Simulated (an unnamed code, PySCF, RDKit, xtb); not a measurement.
**Which structure has the formula GeCSF?**

Only the formula GeCSF is given (odd number of electrons). Aim: find the structure of lowest free energy at 298.15 K, then its properties.

The funnel: GFN2-xTB relaxations, single points with a density functional, relaxations at BLYP-D3(BJ)/def2-SVP, harmonic vibrations, and a last energy at a higher level. All values are calculated.

6 further runs of the same task are left out: 6 set aside as unsound or not needed.

### Step 1. Drawing up candidates

A program enumerates the bonding patterns with one Lewis structure each (two rings at most, one unusual centre or charged pair), with their diastereomers. O–O, O–halogen and N–halogen bonds and N–N–N chains are not drawn. That gives 10 candidates.

```
label              SMILES     spin
 c005    [F][Ge]1=[C][S]1  doublet
 c137      F[C]([S])=[Ge]  doublet
 c156        F[C]#[Ge][S]  doublet
 c556      [F][Ge]#[C][S]  doublet
 c605          FS[C]#[Ge]  doublet
 c790      F[C]1=[Ge][S]1  doublet
 c830         FC#[S]#[Ge]  doublet
 c893        [C]#[Ge][S]F  doublet
 c920  [C+]#[Ge-]([F])[S]  doublet
 c930     [C]#[S]#[Ge][F]  doublet
```

Candidates are built by distance geometry, with a force field where one applies, in up to four conformers (letters a to d). 16 starts with atoms placed at random are added, to find patterns that the rules miss.

### Step 2. First filter: tight binding

All 26 starts are relaxed the same way. One of them, c088 (atoms placed at random), in full:

The input, start.xyz:

```xyz
4
c088
C      0.610240     0.772260    -1.440030
F     -0.441030    -0.727050     0.469140
Ge     0.594840    -0.828910    -0.969220
S     -0.915150     0.586270     0.511920
```

Run with:

```console
$ xtb start.xyz --gfn 2 --opt --uhf 1
```

The program printed, cut to the lines that bear on the results:

```text
* xtb version 6.7.1
[...]
          :  # basis functions                  28          :
[...]
          :  # electrons                        21          :
[...]
          :  Hamiltonian                  GFN2-xTB          :
[...]
          :  net charge                          0          :
          :  unpaired electrons                  1          :
[...]
   *** convergence criteria satisfied after 18 iterations ***
[...]
   *** GEOMETRY OPTIMIZATION CONVERGED AFTER 34 ITERATIONS ***
[...]
   *** convergence criteria satisfied after 3 iterations ***
[...]
         ::                     SUMMARY                     ::
         :::::::::::::::::::::::::::::::::::::::::::::::::::::
         :: total energy             -12.031410831969 Eh    ::
         :: gradient norm              0.000524306806 Eh/a0 ::
         :: HOMO-LUMO gap              0.290245669521 eV    ::
         ::.................................................::
         :: SCC energy               -12.083461060432 Eh    ::
         :: -> isotropic ES           -0.002459306794 Eh    ::
         :: -> anisotropic ES          0.001499467030 Eh    ::
         :: -> anisotropic XC          0.002093312603 Eh    ::
         :: -> dispersion             -0.002749886322 Eh    ::
         :: repulsion energy           0.052050228463 Eh    ::
         :: add. restraining           0.000000000000 Eh    ::
         :: total charge              -0.000000000000 e     ::
         :::::::::::::::::::::::::::::::::::::::::::::::::::::
[...]
        11        0.9964           -0.3319998              -9.0342 (HOMO)
        12        0.0036           -0.3213334              -8.7439 (LUMO)
[...]
     #   Z          covCN         q      C6AA      α(0)
     1   6          1.866    -0.075    33.179     9.304
     2   9          0.710    -0.301    12.339     4.148
     3  32          1.604     0.358   248.741    33.014
     4  16          0.981     0.017   138.471    19.903
[...]
     #   Z sym  total        # sym  WBO       # sym  WBO       # sym  WBO
 ---------------------------------------------------------------------------
     1   6      3.549 --     4      2.334     3      1.186
     2   9      1.212 --     3      1.158
     3  32      2.535 --     1      1.186     2      1.158     4      0.190
     4  16      2.551 --     1      2.334     3      0.190
 ---------------------------------------------------------------------------
[...]
molecular dipole:
                 x           y           z       tot (Debye)
 q only:        0.447       0.406      -0.856
   full:        0.546       0.387      -0.992       3.041
molecular quadrupole (traceless):
[...]
          | TOTAL ENERGY              -12.031410831969 Eh   |
          | GRADIENT NORM               0.000524306806 Eh/α |
          | HOMO-LUMO GAP               0.290245669521 eV   |
           -------------------------------------------------
[...]
```

### Step 3. The minima found

26 of the 26 relaxations converged; 19 ended on a minimum already found. 7 distinct structures remain:

```
label             start     SMILES after     spin  energy (kcal/mol)           note
 c088  random and drawn  [F][Ge][C][S] ‡  doublet                0.0               
c137a  drawn and random   F[C]1=[Ge][S]1  doublet               15.3  bonds changed
c605a             drawn       FS[C]#[Ge]  doublet               47.0               
 c883            random       FS[C]#[Ge]  doublet               48.8               
c156a             drawn  [F][C][Ge][S] ‡  doublet               49.3               
 c756            random    F[S]1[C][Ge]1  doublet               61.2               
 c869  random and drawn     [C]#[Ge][S]F  doublet              111.6
```

‡ marks the bonded skeleton alone, with all bonds drawn single: no Lewis structure was assigned that passes a check against the bond lengths.

GFN2-xTB has no spin polarisation, so it can't rank spin states and is rough for open shells.

### Step 4. Second filter: single points

A choice of the minima (the low ones first, few conformers of a pattern, up to a cap) and the lowest that fell apart get a single point at r2SCAN-D4/def2-SVP on the tight-binding geometry, and one at HF/STO-3G for comparison. The first, c088:

The input, input.yaml:

```yaml
crystal:
  periodic: [false, false, false]
  atoms:
    - {symbol: C, position_ang: [-0.175411, 0.652147, -0.487432]}
    - {symbol: F, position_ang: [0.078140, -1.928042, 0.341836]}
    - {symbol: Ge, position_ang: [0.727756, -0.981905, -1.068956]}
    - {symbol: S, position_ang: [-0.781586, 2.060370, -0.213638]}
basis:
  gaussian:
    orbitals: def2-SVP
magnetization:
  spin_polarized: true
  initial_magnetization: 1
hamiltonian:
  xc: {name: r2SCAN}
  dispersion: d4
scf:
  lower_state_search: "off"
```

Run with:

```console
$ dft run input.yaml --threads 1 --pin off --max-ram 2610MiB --events-out events.jsonl --progress --plain --runs-dir runs
```

The program printed, cut to the lines that bear on the results:

```text
Warning: RAYON_NUM_THREADS=1 ignored (pool sized by the plan → 1); use --threads N
Functional definition: r2SCAN
  name "r2SCAN"
[...]
862 factors; their error is unknown
[...]
mean field -71090.27950548 eV, -2612.5195851044 hartree, gradient 1.6e-6 eV, S^2 0.753434; 0 other end points of the search recorded, 0 dependent functions left out
reference -71090.27951404 eV, -2612.5195854188 hartree; 32, 31 occupied and 46, 47 virtual orbitals, 862 factors
Total energy: -71090.30332497 eV, -2612.5204604543 hartree
Checks for a lower state left out: stability, starts, cluster_reference, orbital_swaps, neighbouring_geometries, increment
```

Run time: 3.9 s. Hardware: 1 thread of Arm Neoverse V2, shared host.

Relative energies in kcal/mol, each column from its lowest structure that stays in one piece:

```
label           SMILES     spin  GFN2-xTB  HF/STO-3G  r2SCAN-D4/def2-SVP
 c088  [F][Ge][C][S] ‡  doublet       0.0       14.9                 0.0
c137a   F[C]1=[Ge][S]1  doublet      15.3        0.0                11.7
c605a       FS[C]#[Ge]  doublet      47.0       57.1                42.8
 c883       FS[C]#[Ge]  doublet      48.8       73.6                49.4
```

‡ marks the bonded skeleton alone, with all bonds drawn single: no Lewis structure was assigned that passes a check against the bond lengths.

### Step 5. Third filter: density-functional geometries

3 candidates are relaxed at BLYP-D3(BJ)/def2-SVP (chosen among the lowest in one piece). The first, c088:

Edit input.yaml of step 4 so:

```diff
@@ -1 +1,4 @@
+basis:
+  gaussian:
+    orbitals: def2-SVP
 crystal:
@@ -7,5 +10,2 @@
     - {symbol: S, position_ang: [-0.781586, 2.060370, -0.213638]}
-basis:
-  gaussian:
-    orbitals: def2-SVP
 magnetization:
@@ -14,5 +14,5 @@
 hamiltonian:
-  xc: {name: r2SCAN}
-  dispersion: d4
-scf:
-  lower_state_search: "off"
+  xc: {name: BLYP}
+  dispersion: d3bj
+relax:
+  f_tol: 0.003
```

Run with:

```console
$ dft run input.yaml --threads 1 --pin off --max-ram 2610MiB --events-out events.jsonl --progress --plain --runs-dir runs
```

The program printed, cut to the lines that bear on the results:

```text
Warning: RAYON_NUM_THREADS=1 ignored (pool sized by the plan → 1); use --threads N
[...]
Functional definition: BLYP
  name "BLYP"
[...]
862 factors; their error is unknown
[...]
mean field -71094.34319301 eV, -2612.6689228666 hartree, gradient 1.1e-5 eV, S^2 0.751312; 3 other end points of the search recorded, 0 dependent functions left out
[...]
reference -71094.34343945 eV, -2612.6689319230 hartree; 32, 31 occupied and 46, 47 virtual orbitals, 862 factors
relax step   1: F+E_penalty+E_count = -71094.57019962 eV  Δ(F+E_penalty+E_count) = +0.000e0 eV  max|allowed force component| = 5.334e-1 eV/Å  Δτ_max = 0.0000 Å  (69 SCF iters, accepted)
[...]
relax step   6: F+E_penalty+E_count = -71094.59103208 eV  Δ(F+E_penalty+E_count) = -3.080e-5 eV  max|allowed force component| = 1.178e-2 eV/Å  Δτ_max = 0.0034 Å  (29 SCF iters, accepted)
[...]
relax step   7: F+E_penalty+E_count = -71094.59104286 eV  Δ(F+E_penalty+E_count) = -1.079e-5 eV  max|allowed force component| = 8.123e-4 eV/Å  Δτ_max = 0.0028 Å  (28 SCF iters, accepted)
862 factors; their error is unknown
[...]
mean field -71094.36727308 eV, -2612.6698077928 hartree, gradient 2.0e-5 eV, S^2 0.751385; 4 other end points of the search recorded, 0 dependent functions left out
[...]
reference -71094.36752176 eV, -2612.6698169317 hartree; 32, 31 occupied and 46, 47 virtual orbitals, 862 factors
Total energy: -71094.59129155 eV, -2612.6780403195 hartree
Atom 0 at    -0.194196     0.683251    -0.462307 Å, force    -0.000382     0.000812     0.000117 eV/Å
Atom 1 at     0.114753    -2.004228     0.321237 Å, force     0.000104    -0.000128    -0.000089 eV/Å
Atom 2 at     0.710978    -0.996470    -1.040668 Å, force     0.000189    -0.000558     0.000002 eV/Å
Atom 3 at    -0.782637     2.120017    -0.246452 Å, force     0.000089    -0.000127    -0.000030 eV/Å
Dipole moment:     0.025182     0.394091    -0.220653 e Å
```

It took 22 s on 1 thread of Arm Neoverse V2, shared host.

Energy change by step (eV): 0.0000, -0.0151, -0.0205, -0.0206, -0.0208, -0.0208, -0.0208.

After the run. Bond lengths: C1–Ge3 1.994 Å, F2–Ge3 1.796 Å, C1–S4 1.568 Å. Angles: C1–Ge3–F2 95.9°, Ge3–C1–S4 169.3°.

### Step 6. Ranking at BLYP-D3(BJ)/def2-SVP

```
label     spin  r2SCAN-D4/def2-SVP (kcal/mol)  BLYP-D3(BJ)/def2-SVP, relaxed (kcal/mol)  time
 c088  doublet                            0.0                                       0.0  22 s
c137a  doublet                           11.7                                      12.1  26 s
c605a  doublet                           42.8                                      41.3  20 s
```

c088: Bond lengths: C1–Ge3 1.994 Å, F2–Ge3 1.796 Å, C1–S4 1.568 Å. Angles: C1–Ge3–F2 95.9°, Ge3–C1–S4 169.3°.

c137a: Bond lengths: C1–F2 1.333 Å, C1–Ge3 1.918 Å, C1–S4 1.710 Å. Angles: F2–C1–Ge3 144.3°, F2–C1–S4 123.9°, Ge3–C1–S4 91.8°. A long bond or contact: Ge3–S4 2.609 Å.

c605a: Bond lengths: C1–Ge3 1.831 Å, C1–S4 1.588 Å, F2–S4 1.737 Å. Angles: Ge3–C1–S4 177.1°, C1–S4–F2 110.4°.

### Step 7. Harmonic analysis of the finalists

The lowest few in one piece go on as finalists. Harmonic vibrations at BLYP-D3(BJ)/def2-SVP test each finalist and give the zero-point energy and the thermal terms. The first, c088:

The input, input.yaml:

```yaml
crystal:
  periodic: [false, false, false]
  atoms:
    - {symbol: C, position_ang: [-0.194196, 0.683251, -0.462307]}
    - {symbol: F, position_ang: [0.114753, -2.004228, 0.321237]}
    - {symbol: Ge, position_ang: [0.710978, -0.996470, -1.040668]}
    - {symbol: S, position_ang: [-0.782637, 2.120017, -0.246452]}
basis:
  gaussian:
    orbitals: def2-SVP
hamiltonian:
  xc: {name: BLYP}
  dispersion: d3bj
phonons: {}
scf:
  lower_state_search: off
magnetization:
  spin_polarized: true
  initial_magnetization: 1
```

Run with:

```console
$ dft run input.yaml --threads 1 --pin off --max-ram 2610MiB --events-out events.jsonl --progress --plain --runs-dir runs
```

The program printed, cut to the lines that bear on the results:

```text
Warning: RAYON_NUM_THREADS=1 ignored (pool sized by the plan → 1); use --threads N
[... 2 set-up lines as earlier in the session ...]
[...]
862 factors; their error is unknown
[...]
mean field -71094.36727783 eV, -2612.6698079674 hartree, gradient 3.1e-6 eV, S^2 0.751385; 0 other end points of the search recorded, 0 dependent functions left out
[...]
reference -71094.36752743 eV, -2612.6698171400 hartree; 32, 31 occupied and 46, 47 virtual orbitals, 862 factors
[...]
862 factors; their error is unknown
mean field -71094.36724392 eV, -2612.6698067213 hartree, gradient 1.6e-6 eV, S^2 0.751386; 0 other end points of the search recorded, 0 dependent functions left out
[...]
reference -71094.36749353 eV, -2612.6698158943 hartree; 32, 31 occupied and 46, 47 virtual orbitals, 862 factors
[...]
862 factors; their error is unknown
[...]
862 factors; their error is unknown
mean field -71094.36725517 eV, -2612.6698071346 hartree, gradient 1.7e-6 eV, S^2 0.751384; 0 other end points of the search recorded, 0 dependent functions left out
[...]
reference -71094.36750476 eV, -2612.6698163068 hartree; 32, 31 occupied and 46, 47 virtual orbitals, 862 factors
Total energy: -71094.59129724 eV, -2612.6780405288 hartree
Atom 0 at    -0.194196     0.683251    -0.462307 Å, force    -0.000369     0.000812     0.000097 eV/Å
Atom 1 at     0.114753    -2.004228     0.321237 Å, force     0.000146    -0.000080    -0.000174 eV/Å
Atom 2 at     0.710978    -0.996470    -1.040668 Å, force     0.000139    -0.000610     0.000101 eV/Å
Atom 3 at    -0.782637     2.120017    -0.246452 Å, force     0.000084    -0.000122    -0.000024 eV/Å
Dipole moment:     0.025182     0.394091    -0.220653 e Å
Vibrations: 69.99 158.25 266.34 385.84 625.32 1279.27 cm⁻¹, zero-point energy 0.172648 eV
Checks for a lower state left out: stability, starts, cluster_reference, orbital_swaps, neighbouring_geometries, increment
```

It took 35 s on 1 thread of Arm Neoverse V2, shared host.

### Step 8. Zero-point energy and free-energy terms

At 298.15 K and 1 atm, ideal gas, rigid rotor and harmonic oscillator:

```
label             SMILES     spin  point group  lowest mode (cm⁻¹)  zero-point (kcal/mol)  G − E (kcal/mol)
 c088    [F][Ge][C][S] ‡  doublet           Cs                  70                    4.0             -15.7
c137a  [F][C]1[S][Ge]1 ‡  doublet           Cs                 188                    4.9             -13.9
c605a         FS[C]#[Ge]  doublet           Cs                  81                    4.1             -15.3
```

‡ marks the bonded skeleton alone, with all bonds drawn single: no Lewis structure was assigned that passes a check against the bond lengths.

### Step 9. Last filter: a higher level

Single points at CCSD(T)/def2-SVP + MP2/def2-TZVPP - MP2/def2-SVP on the refined geometries decide the order.

c088, CCSD(T)/def2-SVP:

Edit input.yaml of step 7 so:

```diff
@@ -10,8 +10,2 @@
     orbitals: def2-SVP
-hamiltonian:
-  xc: {name: BLYP}
-  dispersion: d3bj
-phonons: {}
-scf:
-  lower_state_search: off
 magnetization:
@@ -19 +13,6 @@
   initial_magnetization: 1
+correlation:
+  method: ccsd_t
+  frozen_orbitals: {S: 5, Ge: 9, F: 1, C: 1}
+scf:
+  omitted_lower_state_checks: [cluster_reference]
```

Run with:

```console
$ dft run input.yaml --threads 1 --pin off --max-ram 2610MiB --events-out events.jsonl --progress --plain --runs-dir runs
```

The program printed, cut to the lines that bear on the results:

```text
Warning: RAYON_NUM_THREADS=1 ignored (pool sized by the plan → 1); use --threads N
Functional definition: HF
  name "HF"
[...]
747 factors; integrals over basis functions are off by at most 6.8e-4 eV
[...]
mean field -71012.54724991 eV, -2609.6629774007 hartree, gradient 1.9e-6 eV, S^2 0.947923; 8 other end points of the search recorded, 0 dependent functions left out
16 core orbitals not correlated: weight in the atoms' cores, before any rotation towards them, 1.000 or more for the frozen orbitals, at most 0.000 for the correlated occupied ones
reference -71012.54724991 eV, -2609.6629774007 hartree; 16, 15 occupied and 46, 47 virtual orbitals, 747 factors
second order -16.86201745 eV of doubles, -0.00000000 eV of singles
cycle   1  -16.64804714 eV  change    2.1e-1 eV  update   1.5e-1
[...]
cycle  14  -17.60522730 eV  change   -2.1e-5 eV  update   1.5e-5
perturbative correction -0.66642268 eV, -0.0244905818 hartree
Total energy: -71030.81889989 eV, -2610.3344481527 hartree
Checks for a lower state left out: cluster_reference
```

Run time: 20 s. Hardware: 1 thread of Arm Neoverse V2, shared host.

### Step 10. c088 at MP2/def2-TZVPP

Edit input.yaml of step 9 so:

```diff
@@ -9,3 +9,6 @@
   gaussian:
-    orbitals: def2-SVP
+    orbitals: def2-TZVPP
+correlation:
+  method: mp2
+  frozen_orbitals: {S: 5, Ge: 9, F: 1, C: 1}
 magnetization:
@@ -13,6 +16,2 @@
   initial_magnetization: 1
-correlation:
-  method: ccsd_t
-  frozen_orbitals: {S: 5, Ge: 9, F: 1, C: 1}
-scf:
-  omitted_lower_state_checks: [cluster_reference]
+total_charge: 0
```

Run with:

```console
$ dft run input.yaml --threads 1 --pin off --max-ram 2610MiB --events-out events.jsonl --progress --plain --runs-dir runs
```

The program printed, cut to the lines that bear on the results:

```text
Warning: RAYON_NUM_THREADS=1 ignored (pool sized by the plan → 1); use --threads N
[... 2 set-up lines as earlier in the session ...]
[...]
972 factors; integrals over basis functions are off by at most 6.9e-4 eV
[...]
mean field -71028.34262653 eV, -2610.2434467851 hartree, gradient 2.2e-6 eV, S^2 0.953992; 9 other end points of the search recorded, 0 dependent functions left out
16 core orbitals not correlated: weight in the atoms' cores, before any rotation towards them, 1.000 or more for the frozen orbitals, at most 0.000 for the correlated occupied ones
reference -71028.34262653 eV, -2610.2434467851 hartree; 16, 15 occupied and 120, 121 virtual orbitals, 972 factors
second order -20.84947729 eV of doubles, -0.00000000 eV of singles
Total energy: -71049.19210382 eV, -2611.0096509434 hartree
```

Run time: 30 s. Hardware: 1 thread of Arm Neoverse V2, shared host.

### Step 11. c137a at CCSD(T)/def2-SVP

The input, input.yaml:

```yaml
crystal:
  periodic: [false, false, false]
  atoms:
    - {symbol: C, position_ang: [0.826342, -1.384497, -0.808627]}
    - {symbol: F, position_ang: [1.241777, -2.329926, -1.652306]}
    - {symbol: Ge, position_ang: [-0.675223, -0.746035, 0.199135]}
    - {symbol: S, position_ang: [1.819684, -0.116444, -0.233372]}
basis:
  gaussian:
    orbitals: def2-SVP
magnetization:
  spin_polarized: true
  initial_magnetization: 1
correlation:
  method: ccsd_t
  frozen_orbitals: {S: 5, Ge: 9, F: 1, C: 1}
scf:
  omitted_lower_state_checks: [cluster_reference]
```

Run with:

```console
$ dft run input.yaml --threads 1 --pin off --max-ram 2610MiB --events-out events.jsonl --progress --plain --runs-dir runs
```

The program printed, cut to the lines that bear on the results:

```text
Warning: RAYON_NUM_THREADS=1 ignored (pool sized by the plan → 1); use --threads N
[... 2 set-up lines as earlier in the session ...]
[...]
746 factors; integrals over basis functions are off by at most 9.8e-4 eV
[...]
mean field -71011.76235700 eV, -2609.6341331185 hartree, gradient 3.1e-6 eV, S^2 0.899873; 4 other end points of the search recorded, 0 dependent functions left out
16 core orbitals not correlated: weight in the atoms' cores, before any rotation towards them, 1.000 or more for the frozen orbitals, at most 0.000 for the correlated occupied ones
reference -71011.76235700 eV, -2609.6341331185 hartree; 16, 15 occupied and 46, 47 virtual orbitals, 746 factors
second order -17.15707206 eV of doubles, -0.00000000 eV of singles
cycle   1  -16.88841652 eV  change    2.7e-1 eV  update   1.4e-1
[...]
cycle  14  -17.71031616 eV  change   -1.3e-6 eV  update   2.4e-5
perturbative correction -0.70837751 eV, -0.0260323932 hartree
Total energy: -71030.18105067 eV, -2610.3110076263 hartree
Checks for a lower state left out: cluster_reference
```

It took 16 s on 1 thread of Arm Neoverse V2, shared host.

### Step 12. The ranking

Energies in kcal/mol from c088; G adds the thermal terms to the CCSD(T)/def2-SVP + MP2/def2-TZVPP - MP2/def2-SVP energy. The columns left of the relaxed level are at the tight-binding geometries.

```
label             SMILES     spin  GFN2-xTB  HF/STO-3G  r2SCAN-D4/def2-SVP  BLYP-D3(BJ)/def2-SVP  HF/def2-SVP  MP2/def2-SVP  CCSD(T)/def2-SVP + MP2/def2-TZVPP - MP2/def2-SVP     G  share at equilibrium     T1
 c088    [F][Ge][C][S] ‡  doublet       0.0        0.0                 0.0                   0.0          0.0           0.0                                               0.0   0.0               100.0 %  0.040
c137a  [F][C]1[S][Ge]1 ‡  doublet      15.3      -14.9                11.7                  12.1         18.1          11.3                                              16.3  18.0               < 0.1 %  0.032
c605a         FS[C]#[Ge]  doublet      47.0       42.2                42.8                  41.3         53.4          43.1                                              40.8  41.1               < 0.1 %  0.028
```

‡ marks the bonded skeleton alone, with all bonds drawn single: no Lewis structure was assigned that passes a check against the bond lengths.

Lowest found: c088, `[F][Ge][C][S]` ‡, a doublet of point group Cs. Bond lengths: C1–Ge3 1.994 Å, F2–Ge3 1.796 Å, C1–S4 1.568 Å. Angles: C1–Ge3–F2 95.9°, Ge3–C1–S4 169.3°.

```xyz
4

C    -0.1942    0.6833   -0.4623
F     0.1148   -2.0042    0.3212
Ge    0.7110   -0.9965   -1.0407
S    -0.7826    2.1200   -0.2465
```

‡ marks the bonded skeleton alone, with all bonds drawn single: no Lewis structure was assigned that passes a check against the bond lengths.

(Part 1 of 2 ends here.)
